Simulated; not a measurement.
# F on a two-dimensional sheet of GaN of the honeycomb type: a line through a two-coordinate scan, part 2 of 2

How does the energy of F on a two-dimensional sheet of GaN of the honeycomb type (2 atoms of substrate and one adsorbate in a 1 × 1 cell) vary with height of F3 above the plane of Ga1, at position of F3 along the long diagonal of the hexagonal surface cell, from above Ga1 = 0.62 Å?

DFT PBE+D3(BJ), scalar-relativistic, plane waves, PAW.

## 7. Grid point (0.62 Å, 2.35 Å)

File input.yaml:

```yaml
crystal:
  lattice:
    - [3.2065728721, 0.0, 0.0]
    - [-1.603286436, 2.7769735663, 0.0]
    - [0.0, 0.0, 17.0]
  atoms:
    - { symbol: Ga, position: [0.3333333333, 0.6666666667, 0.2352941176] }
    - { symbol: "N", position: [0.6666666667, 0.3333333333, 0.2352941176] }
    - { symbol: F, position: [0.4444444444, 0.5555555556, 0.3735294118], spin: 1.0 }
basis:
  ecutwfc: 420
kpoints:
  mp_grid: { grid: [9, 9, 1] }
hamiltonian:
  xc: pbe
  pseudopotentials: { kind: paw, paw: { folder: soft_1 } }
  dispersion: d3bj
scf:
  occupations: { method: gaussian, width: 0.05 }
output:
  forces: true
  eigenvalues: true
  populations: true
magnetization:
  spin_polarized: true
efield:
  axis: 3
  dipole_correction: true
  ramp_width: 0.04
```

On the command line:

```bash
$ dft run input.yaml --threads 1 --pin off --max-ram 3072MiB --backend cpu --events-out ev --progress --plain --runs-dir out
```

The program printed, shortened:

```text
Warning: RAYON_NUM_THREADS=1 ignored (pool sized by the plan → 1); use --threads N
[...]
Pseudopotentials: kind: paw
Pseudopotential: Ga, paw, valence charge 13, recommended cutoff 420 eV (normal), <dir>
Pseudopotential: N, paw, valence charge 5, recommended cutoff 420 eV (normal), <dir>
Pseudopotential: F, paw, valence charge 7, recommended cutoff 420 eV (normal), <dir>
Functional definition: PBE
[...]
Crystal: 3 atoms, lattice volume = 151.378 Å³
Basis set: ecut = 420 eV, 2985 PW (Γ), exchange–correlation on 48×48×240 points (8 copies of the dense FFT grid, shifted against one another)
Bands: 17, of which v1, the nominal top of the filled ones, is band 13 counted from 1 (12 counted from 0)
Symmetry: 2 space group operations
k-points: 25 of 81 (time reversal used)
[...]
Starting moments: Σ|m| = 1 μB on 1 of 3 sites
[...]
E sigma→0 (E₀):  -4973.010954 eV
Entropy (-TS):   -0.000005 eV (-0.002 meV/atom)
Fermi energy:    -4.499548 eV
Dipole field:    D = -0.329510 V/Å  (p = -0.275657 e·Å, saw-weighted, corrected)
Work function:   Φ+ = 10.1518 eV   Φ− = 4.5501 eV
Levels:          The Fermi level and band energies are counted from a zero that moves with the ramp; work functions are not
[...]
--- Forces (eV/Å), atoms counted from 1 ---
  atom   1  Ga     0.17414877    -0.10054484     2.29384882
  atom   2  N     -0.13427380     0.07752302    -0.87591716
  atom   3  F     -0.03985974     0.02301303    -1.41789007
[...]
--- Band table (eV; the first three rows and the last of 50) ---
  k-point 0 ↑: bands = ["-24.9643", "-20.3647", "-18.2141", "-18.2131", "-17.9023", "-17.8983", "-17.2503", "-8.1170", "-6.4850", "-5.6569", "-5.4091", "-5.3689", "-5.1452", "-2.1403", "-0.0873", "1.6417", "3.6354"]
[...]
--- Löwdin populations: 3 sites ---
  site symbol       q [e]    m [muB]
     0     Ga     12.0470    -0.0315
     1      N      5.6887     0.3806
     2      F      7.2012     0.6530
  spilling = 0.002522 (of n_electrons = 25.000000)
```

Wall time 35 s (1 thread of Arm Neoverse V1, shared host); peak memory 0.41 GiB.

Read from this run: gap on the mesh 0.22 eV (a mesh can miss band crossings, so it may be none); dipole along +c -0.276 e·Å per cell.

## 8. A run with other settings

input.yaml: that of step 7 with these lines changed.

```diff
@@ -10,3 +10,3 @@
 basis:
-  ecutwfc: 420
+  ecutwfc: "20 eV"
 kpoints:
@@ -19,2 +19,3 @@
   occupations: { method: gaussian, width: 0.05 }
+  max_iter: 80
 output:
@@ -22,3 +23,2 @@
   eigenvalues: true
-  populations: true
 magnetization:
```

On the command line:

```bash
$ dft run input.yaml --threads 1 --pin off --max-ram 3072MiB --backend cpu --events-out ev --progress --plain --runs-dir out
```

The program printed, shortened:

```text
Warning: basis.ecutwfc = 20 eV is below the records' recommended 420 eV, and the density's cutoff is lower with it unless basis.ecutrho_ratio is high enough to keep the records' density cutoff: compare with a run at a higher cutoff
Warning: RAYON_NUM_THREADS=1 ignored (pool sized by the plan → 1); use --threads N
[...]
[... 5 set-up lines as earlier in the session ...]
[...]
Crystal: 3 atoms, lattice volume = 151.378 Å³
Basis set: ecut = 20 eV, 19 PW (Γ), exchange–correlation on 16×16×50 points (8 copies of the dense FFT grid, shifted against one another)
Bands: 17, of which v1, the nominal top of the filled ones, is band 13 counted from 1 (12 counted from 0)
[... 1 set-up line as earlier in the session ...]
k-points: 25 of 81 (time reversal used)
[...]
Starting moments: Σ|m| = 1 μB on 1 of 3 sites
[...]
WARN: efield: at this solve's end the planar-averaged density reaches 1.12e-2 e/Å³ inside the ramp window [0.7256, 0.8832] (bound 1e-5 e/Å³); the window's nearer edge stands 5.98 Å from this solve's nearest atom along the axis. Its work functions, free energy, forces, stress, dipole, [...]
WARN: the starting moments were not kept: the SCF closed with an absolute magnetisation of 3.5e-6 μB, where they sum to 1 μB in size (1 site). That is at most 0.1 of that sum. Measured as dr2_m measures the in/out step, that magnetisation stands 8.2e-13 eV from none, at or under the [...]
SCF converged after 24 iterations
Magnetization: -0.0000 μB (12.5000 up, 12.5000 down)
Absolute magnetization: 0.0000 μB (∫|ρ↑−ρ↓|, with the PAW one-centre terms)
Spin contamination: 0.0000 ħ² per cell (⟨S²⟩ above its minimum at these occupations)
Per-site moments (μB) at R_I (Å): [(-5.381349258556313e-9, 0.7636677306616502), (-3.68002306759999e-9, 0.7636677306616502), (-2.784557827950892e-8, 1.0022407910136943)]
Free energy (F): -2679.756468 eV
[...]
E sigma→0 (E₀):  -2679.755810 eV
Entropy (-TS):   -0.001318 eV (-0.439 meV/atom)
Fermi energy:    26.498971 eV
Dipole field:    D = -0.461300 V/Å  (p = -0.385908 e·Å, saw-weighted, corrected)
Work function:   Φ+ = 41.2182 eV (in doubt: plateau slope 3.9e0 eV/Å)   Φ− = 35.3797 eV (in doubt: plateau slope 2.5e0 eV/Å)
Levels:          The Fermi level and band energies are counted from a zero that moves with the ramp; work functions are not
Vacuum region:   at the solve's end the planar-averaged density reaches 1.12e-2 e/Å³ inside the ramp window [0.7256, 0.8832] (bound 1e-5 e/Å³)
[...]
--- Forces (eV/Å), atoms counted from 1 ---
  atom   1  Ga   -13.21817647     7.63151774  -322.90135280
  atom   2  N      3.94248923    -2.27619722  -115.97562126
  atom   3  F      9.27569351    -5.35532414   439.59649695
[...]
--- Band table (eV; the first three rows and the last of 50) ---
  k-point 0 ↑: bands = ["-185.3289", "-133.6407", "-86.7194", "-35.3530", "4.7747", "7.7222", "9.0831", "12.2800", "15.6220", "16.9335", "18.4032", "30.2549", "44.4813", "52.8848", "57.8684", "61.8042", "64.5743"]
[...]
```

Run time: 2.2 s. Hardware: 1 thread of Arm Neoverse V1, shared host; peak memory 0.23 GiB.

## 9. A look at that input

This run ends as converged, with warnings (cutoff below recommended, net force over tolerance, seeded moment not kept). It gives a largest force of 439.7 eV/Å, far from the sound run.

Look at the input: basis.ecutwfc is 20 eV. The cutoff lies far under what these potentials need. The potentials' recommended cutoff is 420 eV.

To undo it: set basis.ecutwfc to 420.

```
    run     ending    energy change  gap (eV)  abs. moment (μB)  force (eV/Å)  cycles   time
 step 7  converged                0      0.22              1.07          2.30      28   35 s
altered  converged  +764.42 eV/atom      0.00              0.00        439.73      24  2.2 s
```

Changing the cutoff moves the energy by +764.42 eV/atom, and the gap on the mesh closes (it was 0.22 eV), the absolute moment goes from 1.07 to 0.00 μB and the largest force goes from 2.30 to 439.73 eV/Å. The lower cutoff gives the higher energy: the smaller basis describes the state less well. The log warns that the cutoff is under what these potentials recommend, so the shift is basis error. Cost: 24 SCF cycles against 28, 2.2 s against 35 s.

## 10. The run at (0.62 Å, 2.85 Å)

input.yaml: that of step 7 with these lines changed.

```diff
@@ -8,3 +8,3 @@
     - { symbol: "N", position: [0.6666666667, 0.3333333333, 0.2352941176] }
-    - { symbol: F, position: [0.4444444444, 0.5555555556, 0.3735294118], spin: 1.0 }
+    - { symbol: F, position: [0.4444444444, 0.5555555556, 0.4029411765], spin: 1.0 }
 basis:
```

On the command line:

```bash
$ dft run input.yaml --threads 1 --pin off --max-ram 3072MiB --backend cpu --events-out ev --progress --plain --runs-dir out
```

The program printed, shortened:

```text
Warning: RAYON_NUM_THREADS=1 ignored (pool sized by the plan → 1); use --threads N
[...]
[... 5 set-up lines as earlier in the session ...]
[...]
Crystal: 3 atoms, lattice volume = 151.378 Å³
Basis set: ecut = 420 eV, 2985 PW (Γ), exchange–correlation on 48×48×240 points (8 copies of the dense FFT grid, shifted against one another)
Bands: 17, of which v1, the nominal top of the filled ones, is band 13 counted from 1 (12 counted from 0)
[... 1 set-up line as earlier in the session ...]
k-points: 25 of 81 (time reversal used)
[...]
Starting moments: Σ|m| = 1 μB on 1 of 3 sites
[...]
E sigma→0 (E₀):  -4972.499387 eV
Entropy (-TS):   -0.002805 eV (-0.935 meV/atom)
Fermi energy:    -4.771899 eV
Dipole field:    D = -0.310318 V/Å  (p = -0.259601 e·Å, saw-weighted, corrected)
Work function:   Φ+ = 10.3113 eV   Φ− = 5.0358 eV
Levels:          The Fermi level and band energies are counted from a zero that moves with the ramp; work functions are not
[...]
--- Forces (eV/Å), atoms counted from 1 ---
  atom   1  Ga     0.08813326    -0.05088376     1.21038895
  atom   2  N     -0.05715825     0.03300033    -0.56230794
  atom   3  F     -0.03097303     0.01788229    -0.64803390
[...]
--- Band table (eV; the first three rows and the last of 50) ---
  k-point 0 ↑: bands = ["-25.2683", "-20.2710", "-18.2476", "-18.2473", "-17.9729", "-17.9719", "-17.2960", "-7.7101", "-7.0110", "-5.9173", "-5.5679", "-5.2869", "-5.2766", "-2.2908", "0.0607", "1.8478", "3.4147"]
[...]
--- Löwdin populations: 3 sites ---
  site symbol       q [e]    m [muB]
     0     Ga     12.0572    -0.0270
     1      N      5.7383     0.2363
     2      F      7.1456     0.7931
  spilling = 0.002353 (of n_electrons = 25.000000)
```

Wall time 28 s (1 thread of Arm Neoverse V1, shared host); peak memory 0.41 GiB.

This gives work function 10.31 eV (top face), 5.04 eV (bottom face); dipole along +c -0.260 e·Å per cell.

## 11. Grid point (0.62 Å, 3.55 Å)

input.yaml: that of step 10 with these lines changed.

```diff
@@ -8,3 +8,3 @@
     - { symbol: "N", position: [0.6666666667, 0.3333333333, 0.2352941176] }
-    - { symbol: F, position: [0.4444444444, 0.5555555556, 0.4029411765], spin: 1.0 }
+    - { symbol: F, position: [0.4444444444, 0.5555555556, 0.4441176471], spin: 1.0 }
 basis:
```

On the command line:

```bash
$ dft run input.yaml --threads 1 --pin off --max-ram 3072MiB --backend cpu --events-out ev --progress --plain --runs-dir out
```

The program printed, shortened:

```text
Warning: RAYON_NUM_THREADS=1 ignored (pool sized by the plan → 1); use --threads N
[...]
[... 5 set-up lines as earlier in the session ...]
[...]
Crystal: 3 atoms, lattice volume = 151.378 Å³
Basis set: ecut = 420 eV, 2985 PW (Γ), exchange–correlation on 48×48×240 points (8 copies of the dense FFT grid, shifted against one another)
Bands: 17, of which v1, the nominal top of the filled ones, is band 13 counted from 1 (12 counted from 0)
[... 1 set-up line as earlier in the session ...]
k-points: 25 of 81 (time reversal used)
[...]
Starting moments: Σ|m| = 1 μB on 1 of 3 sites
[...]
E sigma→0 (E₀):  -4972.233617 eV
Entropy (-TS):   -0.004443 eV (-1.481 meV/atom)
Fermi energy:    -4.890262 eV
Dipole field:    D = -0.309047 V/Å  (p = -0.258538 e·Å, saw-weighted, corrected)
Work function:   Φ+ = 10.4570 eV   Φ− = 5.2032 eV
Levels:          The Fermi level and band energies are counted from a zero that moves with the ramp; work functions are not
[...]
--- Forces (eV/Å), atoms counted from 1 ---
  atom   1  Ga     0.00584818    -0.00337645     0.61720132
  atom   2  N      0.00765231    -0.00441806    -0.38860245
  atom   3  F     -0.01349998     0.00779422    -0.22861320
[...]
--- Band table (eV; the first three rows and the last of 50) ---
  k-point 0 ↑: bands = ["-25.4467", "-20.2640", "-18.2982", "-18.2982", "-18.0366", "-18.0362", "-17.3508", "-7.4826", "-6.7548", "-6.3786", "-6.1027", "-5.2694", "-5.2683", "-2.4500", "0.0918", "1.9141", "2.9952"]
[...]
--- Löwdin populations: 3 sites ---
  site symbol       q [e]    m [muB]
     0     Ga     12.0628    -0.0194
     1      N      5.7677     0.1526
     2      F      7.1123     0.8691
  spilling = 0.002293 (of n_electrons = 25.000000)
```

Wall time 30 s (1 thread of Arm Neoverse V1, shared host); peak memory 0.42 GiB.

This gives work function 10.46 eV (top face), 5.20 eV (bottom face); dipole along +c -0.259 e·Å per cell.

## 12. Results

What follows sums up all 2 parts.

| height of F3 above the plane of Ga1 (Å) | step | energy (eV) | slope (eV per Å) | band gap on the k-mesh (eV) | dipole moment (e·Å) |
| --- | --- | --- | --- | --- | --- |
| 1.39 | 3 | 2.16 | −15.2 | 0.82 | −0.163 |
| 1.95 | 4 | 0.00 | 1.3 | 0.69 | −0.279 |
| 2.35 | 7 | 0.62 | 1.4 | 0.22 | −0.276 |
| 2.85 | 10 | 1.13 | 0.6 | 0.00 | −0.260 |
| 3.55 | 11 | 1.39 | 0.2 | 0.00 | −0.259 |

Energies count from the lowest point of the line. Slopes come from the forces (and the stress, where the cell changes), not from differences of energies.

```
                                                     run                                       outcome
step 5, run with mp_grid.grid [1, 1, 1] (against step 4)  converged, 16 SCF cycles; not a sound result
         step 8, run with ecutwfc 20 eV (against step 7)  converged, 24 SCF cycles; not a sound result
```

The lowest point of the line is at 1.95 Å. The highest point computed, at 1.39 Å, lies 2.16 eV above the lowest. The gap on the mesh reads zero on part of the line; semilocal functionals close small gaps early. This is one cut through a surface in two coordinates; it holds the lowest point sampled, which need not be a minimum. Between some neighbouring points the energy changes steeply, from close contacts of the rigid frames or a change of state; the map doesn't tell which. The host is rigid and the atom is kept to this plane, so wells and barriers of the map are not those of diffusion. The gap on the mesh closes on part of the grid. Where forces pass 15 eV/Å atoms stand far too close, the PAW spheres overlap strongly and those numbers are rough.
